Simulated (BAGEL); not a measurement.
# UHF/3-21G (density fitting with qzvpp-jkfit) run of AlHBrO (SMILES [OH][Al][Br])

What is the energy change on altering one bond length of AlHBrO at UHF/3-21G (density fitting with qzvpp-jkfit)? 

Program for the calculation: BAGEL 1.2.2.

4 further runs of the same task are left out: 1 for a known fault of the program, 3 that didn't finish. Runs told in other sessions of the task aren't counted.

### 1 The molecule

AlHBrO: 4 atoms, total charge 0, spin state doublet. SMILES: `[OH][Al][Br]`. Geometry: relaxed at PBE0-D4/def2-TZVP.

Bond lengths: O1–Al2 1.695 Å, Al2–Br3 2.270 Å, O1–H4 0.957 Å. Angles: O1–Al2–Br3 116.9°, Al2–O1–H4 123.5°.

### 2 A single-point energy at UHF/3-21G (density fitting with qzvpp-jkfit)

The input, job.json:

```json
{ "bagel": [

{
  "title": "molecule",
  "basis": "3-21g",
  "df_basis": "qzvpp-jkfit",
  "angstrom": true,
  "geometry": [
    { "atom": "O", "xyz": [      -0.417900,       0.558200,      -0.729100 ] },
    { "atom": "Al", "xyz": [      -0.100700,      -0.215000,       0.745000 ] },
    { "atom": "Br", "xyz": [       1.740900,      -1.539700,       0.836000 ] },
    { "atom": "H", "xyz": [      -1.166700,       1.136400,      -0.872200 ] }
  ]
},

{
  "title": "uhf",
  "charge": 0,
  "nopen": 1
},

{
  "title": "print",
  "file": "orbitals.molden",
  "orbitals": true
}

]}
```

Command:

```console
$ BAGEL_NUM_THREADS=1 BAGEL job.json > job.out
```

Log:

```text
* using 1 threads per process

  ===============================================================
  ===============================================================

  *** Geometry ***

  { "atom" : "O", "xyz" : [     -0.789717,      1.054845,     -1.377799 ] },
  { "atom" : "Al", "xyz" : [     -0.190295,     -0.406291,      1.407846 ] },
  { "atom" : "Br", "xyz" : [      3.289824,     -2.909611,      1.579811 ] },
  { "atom" : "H", "xyz" : [     -2.204743,      2.147485,     -1.648219 ] },

  Number of auxiliary basis functions:      489

  Since a DF basis is specified, we compute 2- and 3-index integrals:
    o Being stored without compression. Storage requirement is 0.008 GB

  Number of basis functions:       46
  Number of electrons      :       57

    * METHOD: MOLECULE                             0.12

  *** Open-shell HF ***

  === Nuclear Repulsion ===
   193.8399248769

      * DIIS with orbital gradients will be used.

  === UHF iteration (3-21g) ===
      0      -2875.59726383          0.05701736           0.06
      1      -2875.69078542          0.04051699           0.05
      2      -2875.72673892          0.02744882           0.05
      3      -2875.75203943          0.00125620           0.06
      4      -2875.75264876          0.00044339           0.05
      5      -2875.75277421          0.00012262           0.05
      6      -2875.75278850          0.00004468           0.05
      7      -2875.75279218          0.00001795           0.06
      8      -2875.75279275          0.00000614           0.05
      9      -2875.75279278          0.00000258           0.06
     10      -2875.75279279          0.00000095           0.06
     11      -2875.75279279          0.00000051           0.05
     12      -2875.75279279          0.00000021           0.05
     13      -2875.75279279          0.00000010           0.05
     14      -2875.75279279          0.00000005           0.06
     15      -2875.75279279          0.00000003           0.06
     16      -2875.75279279          0.00000001           0.06
     17      -2875.75279279          0.00000000           0.06
    * SCF iteration converged.

    * S^2 (UHF) is 0.7544

    * Permanent dipole moment:
           (    1.405001,    -0.824479,    -0.428579) a.u.

    * METHOD: UHF                                  1.08

    * METHOD: PRINT                                0.00

  ===============================================================
```

Run time: 1.4 s. Hardware: 1 thread of Intel Xeon 6975P-C (Granite Rapids), shared host.

### 3 The distorted shape at the same level

The input, input.json:

```json
{ "bagel": [

{
  "title": "molecule",
  "basis": "3-21g",
  "df_basis": "qzvpp-jkfit",
  "angstrom": "true",
  "geometry": [
    { "atom": "O", "xyz": [   -0.970390,    0.955617,   -0.756401 ] },
    { "atom": "Al", "xyz": [   -0.653190,    0.182417,    0.717699 ] },
    { "atom": "Br", "xyz": [    1.740900,   -1.539700,    0.836000 ] },
    { "atom": "H", "xyz": [   -1.719190,    1.533817,   -0.899501 ] }
  ]
},
{
  "title": "uhf",
  "nopen": 1
},
{
  "title": "print",
  "file": "orbitals.molden",
  "orbitals": "true"
}

]}
```

Command:

```console
$ BAGEL_NUM_THREADS=1 BAGEL input.json > input.out
```

Log:

```text
* using 1 threads per process

  ===============================================================
  ===============================================================

  *** Geometry ***

  { "atom" : "O", "xyz" : [     -1.833771,      1.805854,     -1.429391 ] },
  { "atom" : "Al", "xyz" : [     -1.234350,      0.344718,      1.356255 ] },
  { "atom" : "Br", "xyz" : [      3.289824,     -2.909611,      1.579811 ] },
  { "atom" : "H", "xyz" : [     -3.248798,      2.898494,     -1.699811 ] },

  Number of auxiliary basis functions:      489

  Since a DF basis is specified, we compute 2- and 3-index integrals:
    o Being stored without compression. Storage requirement is 0.008 GB

  Number of basis functions:       46
  Number of electrons      :       57

    * METHOD: MOLECULE                             0.12

  *** Open-shell HF ***

  === Nuclear Repulsion ===
   162.0513236505

      * DIIS with orbital gradients will be used.

  === UHF iteration (3-21g) ===
      0      -2875.55003094          0.05698692           0.06
      1      -2875.65456251          0.04091878           0.05
      2      -2875.69178329          0.02811462           0.05
      3      -2875.71822335          0.00139136           0.05
      4      -2875.71928457          0.00063953           0.05
      5      -2875.71971220          0.00033337           0.05
      6      -2875.71988817          0.00023500           0.05
      7      -2875.71999826          0.00014204           0.05
      8      -2875.72004294          0.00006653           0.06
      9      -2875.72004943          0.00003090           0.05
     10      -2875.72005003          0.00001477           0.05
     11      -2875.72005032          0.00000652           0.05
     12      -2875.72005040          0.00000364           0.05
     13      -2875.72005042          0.00000234           0.05
     14      -2875.72005043          0.00000118           0.06
     15      -2875.72005043          0.00000065           0.05
     16      -2875.72005044          0.00000043           0.05
     17      -2875.72005044          0.00000027           0.05
     18      -2875.72005044          0.00000016           0.05
     19      -2875.72005044          0.00000010           0.05
     20      -2875.72005044          0.00000005           0.05
     21      -2875.72005044          0.00000002           0.05
     22      -2875.72005044          0.00000001           0.05
     23      -2875.72005044          0.00000000           0.06
    * SCF iteration converged.

    * S^2 (UHF) is 0.8002

    * Permanent dipole moment:
           (    2.079099,    -1.335985,    -0.324038) a.u.

    * METHOD: UHF                                  1.35

    * METHOD: PRINT                                0.00

  ===============================================================
```

Wall time 1.6 s (1 thread of Intel Xeon 6975P-C (Granite Rapids), shared host).

### 4 Results

Level: UHF/3-21G (density fitting with qzvpp-jkfit).

| quantity | value |
| --- | --- |
| first shape: total energy | -2875.75279 Eh |
| first shape: dipole moment | 4.28 D |
| first shape: ⟨S²⟩ | 0.754 |
| distorted shape: total energy | -2875.72005 Eh |
| distorted shape: dipole moment | 6.34 D |
| distorted shape: ⟨S²⟩ | 0.800 |
| energy change with the Al2–Br3 bond stretched from 2.270 to 2.951 Å | 0.891 eV |

With the Al2–Br3 bond stretched from 2.270 to 2.951 Å the energy rises by 0.89 eV (20.5 kcal/mol). The first shape isn't relaxed at this level, so the change isn't measured from a minimum.
